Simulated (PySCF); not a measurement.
# GeSi2H8 (SMILES [SiH3][GeH2][SiH3]) at MP2/6-31G(d,p) (spherical functions)

Aim: the vertical ionisation energy of GeSi2H8 at MP2/6-31G** (spherical functions), from 2 runs. The job is set up through a Python script.

The calculation is run with PySCF 2.14.0.

## Step 1: The molecule

GeSi2H8 has 11 atoms, charge 0, and is taken as a singlet. As SMILES, `[SiH3][GeH2][SiH3]`. The coordinates come from a PBE0-D4/def2-TZVP relaxation.

Bond lengths: Si1–Ge2 2.379 Å, Ge2–Si3 2.379 Å, Si1–H4 1.487 Å, Si1–H5 1.487 Å, Si1–H6 1.487 Å, Ge2–H7 1.541 Å, Ge2–H8 1.541 Å, Si3–H9 1.487 Å, Si3–H10 1.487 Å, Si3–H11 1.487 Å. Some angles: Si1–Ge2–Si3 111.0°, Si1–Ge2–H7 109.6°, Si1–Ge2–H8 109.6°, Si3–Ge2–H7 109.6°, Si3–Ge2–H8 109.5°, Ge2–Si1–H4 109.7°, Ge2–Si1–H5 109.7°, Ge2–Si1–H6 111.0°, Ge2–Si3–H9 111.0°, Ge2–Si3–H10 109.7°.

## Step 2: A single-point energy at MP2/6-31G(d,p) (spherical functions)

Contents of job.py:

```python
from pyscf import gto, mp

mol = gto.Mole()
mol.atom = '''
Si    -1.240700     1.300100    -0.847900
Ge    -0.347500    -0.027400     0.912300
Si     1.520900    -1.293400     0.160700
H     -1.664500     0.423300    -1.971800
H     -0.201200     2.240300    -1.344600
H     -2.414700     2.084500    -0.382000
H      0.080900     0.883300     2.078800
H     -1.435600    -0.980200     1.443500
H      2.082700    -2.120500     1.261200
H      2.579600    -0.376700    -0.339400
H      1.105400    -2.190400    -0.950100
'''
mol.spin = 0
mol.max_memory = 1860
mol.basis = '6-31g**'
mol.verbose = 3
mol.build()

mf = mol.RHF()
mf.conv_tol = 1e-10
mf.kernel()
if not mf.converged:
    mf = mf.newton().run(mf.mo_coeff, mf.mo_occ)

pt = mp.MP2(mf, frozen=19).run()
etot = pt.e_tot
print('E(%s) = %.9f' % ('MP2', etot))
```

Started as:

```console
$ OMP_NUM_THREADS=1 python job.py
```

Output:

```text
converged SCF energy = -2657.56354822428
E(RMP2) = -2658.02325720737  E_corr = -0.459708983091458
E(SCS-RMP2) = -2658.02461495111  E_corr = -0.461066726834192
E(MP2) = -2658.023257207
```

It took 5.1 s on 1 thread of Arm Neoverse V1, shared host; peak memory 0.31 GiB.

## Step 3: The doublet cation at the same level

Contents of calc.py:

```python
from pyscf import gto, scf, mp

mol = gto.M(
    atom='''
Si  -1.240700   1.300100  -0.847900
Ge  -0.347500  -0.027400   0.912300
Si   1.520900  -1.293400   0.160700
H   -1.664500   0.423300  -1.971800
H   -0.201200   2.240300  -1.344600
H   -2.414700   2.084500  -0.382000
H    0.080900   0.883300   2.078800
H   -1.435600  -0.980200   1.443500
H    2.082700  -2.120500   1.261200
H    2.579600  -0.376700  -0.339400
H    1.105400  -2.190400  -0.950100
''',
    max_memory=1860,
    basis='6-31g**',
    charge=1,
    verbose=3,
    spin=1,
)

myscf = scf.UHF(mol)
myscf.conv_tol = 1e-10
myscf.kernel()
if not myscf.converged:
    myscf = myscf.newton().run(myscf.mo_coeff, myscf.mo_occ)

pt = mp.MP2(myscf, frozen=19).run()
e_tot = pt.e_tot
print('Final energy', e_tot)
```

Started as:

```console
$ OMP_NUM_THREADS=1 python calc.py
```

Output:

```text
converged SCF energy = -2657.22575764677  <S^2> = 0.78116737  2S+1 = 2.0309282
E(UMP2) = -2657.66706434756  E_corr = -0.441306700785779
E(SCS-UMP2) = -2657.66922963585  E_corr = -0.443471989071729
Final energy -2657.6670643475604
```

Wall time 8.1 s (1 thread of Arm Neoverse V1, shared host); peak memory 0.32 GiB.

## Step 4: Outcome

At MP2/6-31G** (spherical functions), 19 core orbitals frozen:

| quantity | value |
| --- | --- |
| singlet GeSi2H8: total energy | -2658.02326 Eh |
| singlet GeSi2H8: dipole moment (Hartree–Fock density) | 0.05 D |
| singlet GeSi2H8: HOMO energy (Hartree–Fock orbitals) | -10.24 eV |
| singlet GeSi2H8: LUMO energy (Hartree–Fock orbitals) | 3.27 eV |
| singlet GeSi2H8: HOMO–LUMO gap (Hartree–Fock orbitals) | 13.52 eV |
| singlet GeSi2H8: correlation energy (19 core orbitals frozen) | -459.7 mEh |
| doublet cation: total energy | -2657.66706 Eh |
| doublet cation: HOMO energy (Hartree–Fock orbitals) (highest over α and β) | -16.20 eV |
| doublet cation: LUMO energy (Hartree–Fock orbitals) (lowest over α and β) | -8.16 eV |
| doublet cation: correlation energy (19 core orbitals frozen) | -441.3 mEh |
| doublet cation: ⟨S²⟩ of the reference determinant | 0.781 |
| vertical ionisation energy (to the doublet cation) | 9.693 eV |

**Reading.** Removing an electron at fixed nuclei costs 9.69 eV (935 kJ/mol).
